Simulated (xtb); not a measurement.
# C2H3IO (acetyl iodide): GFN2-xTB

Aim: the vertical ionisation energy of C2H3IO (acetyl iodide) at GFN2-xTB, from 2 runs. 

Program for the calculation: xtb 6.7.1.

13 further runs of the same task are left out: 13 set aside as unsound or not needed.

## 1. The molecule

The species is C2H3IO (7 atoms), meant as a singlet with charge 0. As SMILES, `CC(=O)I`. The coordinates come from a GFN2-xTB relaxation.

Bond lengths: C1–C2 1.481 Å, C2–O3 1.178 Å, C2–I4 2.189 Å, C1–H5 1.089 Å, C1–H6 1.089 Å, C1–H7 1.089 Å. Angles: C1–C2–O3 129.5°, C1–C2–I4 111.5°, O3–C2–I4 118.9°, C2–C1–H5 109.8°, C2–C1–H6 109.7°, C2–C1–H7 109.9°, H5–C1–H6 109.9°, H5–C1–H7 110.0°, H6–C1–H7 107.5°.

## 2. Energy and forces at GFN2-xTB

Input file .CHRG:

```
0
```

Input file .UHF:

```
0
```

Input file struc.xyz:

```xyz
7
C2H3IO
C      0.271890     0.643780     0.163460
C     -0.023660    -0.799010     0.011940
O      0.557200    -1.731440     0.436600
I     -1.819540    -1.129340    -1.194910
H      1.160660     0.775910     0.779260
H      0.430550     1.090440    -0.817360
H     -0.577100     1.149660     0.621010
```

Run with:

```sh
xtb struc.xyz --grad --json --gfn 2 > run.log 2> xtb.err
```

Log:

```text
* xtb version 6.7.1
[...]
          :  # basis functions                  25          :
[...]
          :  # electrons                        24          :
[...]
          :  Hamiltonian                  GFN2-xTB          :
[...]
          :  net charge                          0          :
          :  unpaired electrons                  0          :
[...]
   *** convergence criteria satisfied after 13 iterations ***
[...]
         ::                     SUMMARY                     ::
         :::::::::::::::::::::::::::::::::::::::::::::::::::::
         :: total energy             -13.679678197304 Eh    ::
         :: gradient norm              0.000244481500 Eh/a0 ::
         :: HOMO-LUMO gap              3.465246199759 eV    ::
         ::.................................................::
         :: SCC energy               -13.801153535505 Eh    ::
         :: -> isotropic ES            0.024188770377 Eh    ::
         :: -> anisotropic ES          0.000043193585 Eh    ::
         :: -> anisotropic XC          0.002525868520 Eh    ::
         :: -> dispersion             -0.003830095740 Eh    ::
         :: repulsion energy           0.121475338201 Eh    ::
         :: add. restraining           0.000000000000 Eh    ::
         :: total charge              -0.000000000000 e     ::
         :::::::::::::::::::::::::::::::::::::::::::::::::::::
[...]
        12        2.0000           -0.4193964             -11.4124 (HOMO)
        13                         -0.2920509              -7.9471 (LUMO)
[...]
     #   Z          covCN         q      C6AA      α(0)
     1   6 C        3.872    -0.133    23.001     6.819
     2   6 C        2.785     0.282    22.228     7.722
     3   8 O        0.925    -0.271    19.246     5.883
     4  53 I        1.141    -0.155   383.475    33.804
     5   1 H        0.925     0.082     1.956     2.187
     6   1 H        0.925     0.098     1.806     2.102
     7   1 H        0.925     0.097     1.809     2.104
[...]
molecular dipole:
                 x           y           z       tot (Debye)
 q only:        0.319       1.165       0.176
   full:        0.789       1.207       0.491       3.871
molecular quadrupole (traceless):
[...]
          | TOTAL ENERGY              -13.679678197304 Eh   |
          | GRADIENT NORM               0.000244481500 Eh/α |
          | HOMO-LUMO GAP               3.465246199759 eV   |
           -------------------------------------------------
[...]
```

Standard error:

```text
normal termination of xtb
```

Run time: 0.034 s. Hardware: 1 thread of Intel Xeon Platinum 8375C at 2.90GHz (Ice Lake), shared host.

## 3. The doublet cation, same level

Input file struc.xyz:

```xyz
7

C      0.27189000     0.64378000     0.16346000
C     -0.02366000    -0.79901000     0.01194000
O      0.55720000    -1.73144000     0.43660000
I     -1.81954000    -1.12934000    -1.19491000
H      1.16066000     0.77591000     0.77926000
H      0.43055000     1.09044000    -0.81736000
H     -0.57710000     1.14966000     0.62101000
```

Run with:

```sh
xtb struc.xyz --gfn2 --grad --chrg 1 --uhf 1 --json > out.txt
```

Log:

```text
* xtb version 6.7.1
[...]
          :  # basis functions                  25          :
[...]
          :  # electrons                        23          :
[...]
          :  Hamiltonian                  GFN2-xTB          :
[...]
          :  net charge                          1          :
          :  unpaired electrons                  1          :
[...]
   *** convergence criteria satisfied after 25 iterations ***
[...]
         ::                     SUMMARY                     ::
         :::::::::::::::::::::::::::::::::::::::::::::::::::::
         :: total energy             -13.123499693790 Eh    ::
         :: gradient norm              0.069084857079 Eh/a0 ::
         :: HOMO-LUMO gap              4.280306365909 eV    ::
         ::.................................................::
         :: SCC energy               -13.244975031991 Eh    ::
         :: -> isotropic ES            0.129324274459 Eh    ::
         :: -> anisotropic ES         -0.007843237208 Eh    ::
         :: -> anisotropic XC          0.004073238687 Eh    ::
         :: -> dispersion             -0.003310947095 Eh    ::
         :: repulsion energy           0.121475338201 Eh    ::
         :: add. restraining           0.000000000000 Eh    ::
         :: total charge               1.000000000002 e     ::
         :::::::::::::::::::::::::::::::::::::::::::::::::::::
[...]
        12        1.4769           -0.6857929             -18.6614 (HOMO)
        13                         -0.5284946             -14.3811 (LUMO)
[...]
     #   Z          covCN         q      C6AA      α(0)
     1   6 C        3.872    -0.152    23.385     6.876
     2   6 C        2.785     0.309    21.762     7.641
     3   8 O        0.925    -0.065    15.990     5.363
     4  53 I        1.141     0.346   347.664    32.187
     5   1 H        0.925     0.196     1.117     1.653
     6   1 H        0.925     0.184     1.185     1.702
     7   1 H        0.925     0.183     1.190     1.706
[...]
molecular dipole:
                 x           y           z       tot (Debye)
 q only:       -0.968      -0.111      -0.655
   full:       -1.122      -0.372      -0.751       3.560
molecular quadrupole (traceless):
[...]
          | TOTAL ENERGY              -13.123499693790 Eh   |
          | GRADIENT NORM               0.069084857079 Eh/α |
          | HOMO-LUMO GAP               4.280306365909 eV   |
           -------------------------------------------------
[...]
```

Standard error:

```text
normal termination of xtb
```

Run time: 0.039 s. Hardware: 1 thread of Intel Xeon Platinum 8375C at 2.90GHz (Ice Lake), shared host.

## 4. Outcome

Level: GFN2-xTB.

| quantity | value |
| --- | --- |
| singlet C2H3IO: total energy | -13.67968 Eh |
| singlet C2H3IO: dipole moment | 3.87 D |
| singlet C2H3IO: HOMO energy | -11.41 eV |
| singlet C2H3IO: LUMO energy | -7.95 eV |
| singlet C2H3IO: HOMO–LUMO gap | 3.47 eV |
| singlet C2H3IO: dispersion energy | -10.06 kJ/mol |
| singlet C2H3IO: largest force on an atom | 0.008 eV/Å |
| singlet C2H3IO: mean polarisability (D4 model) | 60.6 bohr³ |
| doublet cation: total energy | -13.12350 Eh |
| doublet cation: HOMO energy (partly filled) | -18.66 eV |
| doublet cation: LUMO energy | -14.38 eV |
| doublet cation: dispersion energy | -8.69 kJ/mol |
| doublet cation: largest force on an atom | 2.922 eV/Å |
| doublet cation: mean polarisability (D4 model) | 57.1 bohr³ |
| vertical ionisation energy (to the doublet cation) | 15.134 eV |

What this shows: Removing an electron at fixed nuclei costs 15.13 eV (1460 kJ/mol). No empirical shift is applied, and without it xTB methods put this difference several eV too high.
